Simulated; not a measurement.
**Hafnium, simple cubic: r²SCAN0 at the r²SCAN geometry**

Aim: see what exact exchange does to the levels, and what it costs. Spin polarisation is left out. The cell comes from an earlier r²SCAN relaxation. Exact exchange is dear, so the k-mesh is coarse, and r²SCAN is run on the same mesh for comparison.

Computed with an electronic-structure code (DFT, plane waves (500 eV) with PBE-made PAW files, scalar-relativistic; functionals as named at each step, unless a step says otherwise).

### Step 1. The structure to begin with

The structure is cubic, space group Pm-3m (No. 221). The conventional cell has a = 2.900 Å, b = 2.900 Å, c = 2.900 Å, α = 90.00°, β = 90.00°, γ = 90.00°. Hf (site symmetry m-3m) is surrounded by 6 Hf at 2.90 Å.

Coordinates:

```xyz
1
Lattice="2.9001 0.0000 0.0000 0.0000 2.9001 0.0000 0.0000 0.0000 2.9001" Properties=species:S:1:pos:R:3 pbc="T T T"
Hf    0.0000    0.0000    0.0000
```

### Step 2. r²SCAN on the coarse mesh

The run with r²SCAN.

Contents of input.yaml:

```yaml
crystal:
  lattice:
    - [2.9000667317, 0.0, 0.0]
    - [0.0, 2.9000667317, 0.0]
    - [0.0, 0.0, 2.9000667317]
  atoms:
    - { symbol: Hf, position: [0.0, 0.0, 0.0] }
hamiltonian:
  xc: r2scan
  pseudopotentials:
    kind: paw
    paw:
      Hf: "pseudopotentials/Hf.paw"
basis:
  ecutwfc: 500
  fft_grid_basis: typed
kpoints:
  mp_grid: { grid: [6, 6, 6], shift: [0, 0, 0] }
magnetization:
  spin_polarized: false
scf:
  occupations: { method: fermi_dirac, width: 0.1 }
```

Run with:

```sh
dft run input.yaml --threads 4 --pin off --max-ram 8192MiB --backend cpu --events-out ev --progress --plain --runs-dir out
```

The program printed (excerpt; [...] marks lines left out):

```text
Warning: RAYON_NUM_THREADS=4 ignored (pool sized by the plan → 4); use --threads N
[...]
Pseudopotentials: kind: paw
Pseudopotential: Hf, paw, valence charge 26, recommended cutoff 500 eV (meta_gga), <dir>
Functional definition: r2SCAN
[...]
Crystal: 1 atoms, lattice volume = 24.391 Å³
Basis set: ecut = 500 eV, 619 PW (Γ), exchange–correlation on 96×96×96 points (64 copies of the dense FFT grid, shifted against one another)
Bands: 17, of which v1, the nominal top of the filled ones, is band 13 counted from 1 (12 counted from 0)
Symmetry: 48 space group operations
Space group: Pm-3m (ITA 221), of the structure as read, at distance tolerance 2.9e-5 Å
k-points: 20 of 216
[...]
SCF iter   1: F=—  HF=-15731.826048 eV  |F-HF|=—  |Δ(HF+E_count)|=         —  Δρ=8.44e-3  dr2=1.48e-2  dr2_τ=1.10e-2  ethr=1.77e-3  ⟨swp⟩=4.5  Hψ=1428  notcnv=0
[...]
SCF iter   6: F=-15731.822682 eV  HF=-15731.822682 eV  |F-HF|=7.31e-9  |Δ(HF+E_count)|=   4.84e-7  Δρ=4.30e-6  dr2=1.59e-9  dr2_τ=9.65e-10  ethr=3.85e-10  ⟨swp⟩=3.1  Hψ=953  notcnv=0
[...]
SCF converged after 6 iterations
Free energy (F): -15731.822682 eV
[...]
E sigma→0 (E₀):  -15731.785005 eV
Entropy (-TS):   -0.075356 eV (-75.356 meV/atom)
Fermi energy:    17.592314 eV
[...]
```

Run time: 0.74 s. Hardware: 4 threads of Intel Xeon Platinum 8488C (Sapphire Rapids), shared host; peak memory 0.37 GiB.

### Step 3. r²SCAN0 on the coarse mesh

The run with r²SCAN0.

input.yaml, as its differences from that of step 2:

```diff
@@ -8,3 +8,3 @@
 hamiltonian:
-  xc: r2scan
+  xc: r2scan0
   pseudopotentials:
@@ -22 +22,6 @@
   occupations: { method: fermi_dirac, width: 0.1 }
+output:
+  write_density: true
+  write_potential: true
+  elf: true
+  volumetric_format: npy
```

Run with:

```sh
dft run input.yaml --threads 4 --pin off --max-ram 8192MiB --backend cpu --events-out ev --progress --plain --runs-dir out
```

The program printed (excerpt; [...] marks lines left out):

```text
Warning: RAYON_NUM_THREADS=4 ignored (pool sized by the plan → 4); use --threads N
[...]
Pseudopotentials: kind: paw
Pseudopotential: Hf, paw, valence charge 26, recommended cutoff 500 eV (meta_gga), <dir>
Functional definition: r2SCAN0
[...]
Crystal: 1 atoms, lattice volume = 24.391 Å³
Basis set: ecut = 500 eV, 619 PW (Γ), exchange–correlation on 96×96×96 points (64 copies of the dense FFT grid, shifted against one another)
Bands: 17, of which v1, the nominal top of the filled ones, is band 13 counted from 1 (12 counted from 0)
Symmetry: 48 space group operations
Space group: Pm-3m (ITA 221), of the structure as read, at distance tolerance 2.9e-5 Å
k-points: 20 of 216
[...]
SCF iter   1: F=—  HF=-15731.832000 eV  |F-HF|=—  |Δ(HF+E_count)|=         —  Δρ=9.01e-3  dr2=1.68e-2  dr2_τ=1.13e-2  ethr=1.77e-3  ⟨swp⟩=5.9  Hψ=1247  notcnv=0
[...]
Frozen-core exchange: fock
[...]
hybrid outer 4: dexx = +5.399e-6 eV, tail = 1.40e-7 eV, Δε = 9.14e-3 eV (about 1.81e-3 eV left of the loop's levels)
hybrid SCF converged: 4 outer / 18 inner (+7 warm-up), last move |dexx| = 5.40e-6 eV, tail = 1.40e-7 eV
Stability not checked: this state was not tested for a lower state beside it, because the functional holds exact exchange (a hybrid, or Hartree-Fock), whose exchange loop this test does not read (fock_operator; see scf.lower_state_search)
Free energy (F): -15727.066674 eV
Frozen-core exchange: fock
[...]
E sigma→0 (E₀):  -15727.054219 eV
Entropy (-TS):   -0.024910 eV (-24.910 meV/atom)
Fermi energy:    17.577231 eV
[...]
--- Band table (eV; the first three rows and the last of 20) ---
  k-point 0: bands = ["-49.3497", "-15.6456", "-15.6456", "-15.6456", "1.8194", "1.8194", "1.8194", "1.8579", "1.8720", "1.8720", "1.8720", "9.3184", "15.3029", "15.3029", "25.8318"]
[...]
  guard bands above this table: 2 of the run's 17 bands. The solve was not asked for them (output.publish_guard_bands: true or output.eigenvalues: true publishes all)
```

It took 11 s on 4 threads of Intel Xeon Platinum 8488C (Sapphire Rapids), shared host; peak memory 1.2 GiB.

Density in a lattice plane of the grid's cell (edges 2.90 and 2.90 Å, at 0.000 of the third edge), which holds Hf.

Ten even steps from ' ' (0.14 e/Å³) to '@' (35.50 e/Å³):
```
%%%%**++--....                      ....--++**%%
****++--::..                          ..::--++**
====--::..                              ..::--==
::::....                                  ....::
....                                          ..
                                                
                                                
                                                
                                                
                                                
                                                
                                                
                                                
                                                
....                                          ..
::::....                                  ....::
====--::..                              ..::--==
****++--::..                          ..::--++**
%%%%**++--....                      ....--++**%%
@@@@##++--::..                      ..::--++##@@
```
Columns run along the first of these edges and rows up along the second, over one cell in 24 and 20 even steps from the bottom left corner. Atoms in the plane (fractional): Hf at (0.00, 0.00).

ELF in the same plane.

Ten even steps from '0' (0.15) to '9' (0.84):
```
999999753212221235799999
999998642112221124689999
999987531112221113578999
999865310012221001356899
877542100012221000124577
554321000123332100012345
322100000234443200000122
111100112344544321100111
222222223445554432222222
222222233455555433222222
222222223445554432222222
111100112344544321100111
322100000234443200000122
554321000123332100012345
877542100012221000124577
999865310012221001356899
999987531112221113578999
999998642112221124689999
999999753212221235799999
899999863212221236899999
```
Columns run along the first of these edges and rows up along the second, over one cell in 24 and 20 even steps from the bottom left corner. Atoms in the plane (fractional): Hf at (0.00, 0.00).

Both are smooth fields of the valence electrons: close to the nuclei they are not physical.

The highest ELF values outside the cores: 0.54 between the atoms, 1.9 Å from Hf.

### Step 4. The functionals compared

```tsv
functional	gap on the mesh	Fermi energy (eV)	SCF cycles	exchange loops	CPU time
r²SCAN	none (levels filled in part)	17.592	6	-	1.6 s
r²SCAN0	none (levels filled in part)	17.577	25	4	31 s
```

### Step 5. Results

| quantity | value |
| --- | --- |
| r²SCAN: gap | none (levels filled in part) |
| r²SCAN0: gap | none (levels filled in part) |
| r²SCAN0: SCF cycles, exchange loops | 25, 4 |
| r²SCAN0: CPU time over that of r²SCAN | 20 |
| r²SCAN0: relative to hcp | +1487 meV/atom |

**Reading.** Both r²SCAN and r²SCAN0 leave levels filled in part. r²SCAN0 cost 20 times the CPU time of r²SCAN. r²SCAN0 needed 4 outer loops of the exchange operator. To compare with dense-mesh energies, the change of r²SCAN from this mesh and smearing to its dense run (-70.1 meV/atom, from a run not shown) is added. Under r²SCAN0 it lies 1487 meV/atom above hcp (computed apart in the same way); on such meshes a few tens of meV are uncertain for metals. Absolute energies differ from functional to functional, by eV per atom at times, and say nothing by themselves.
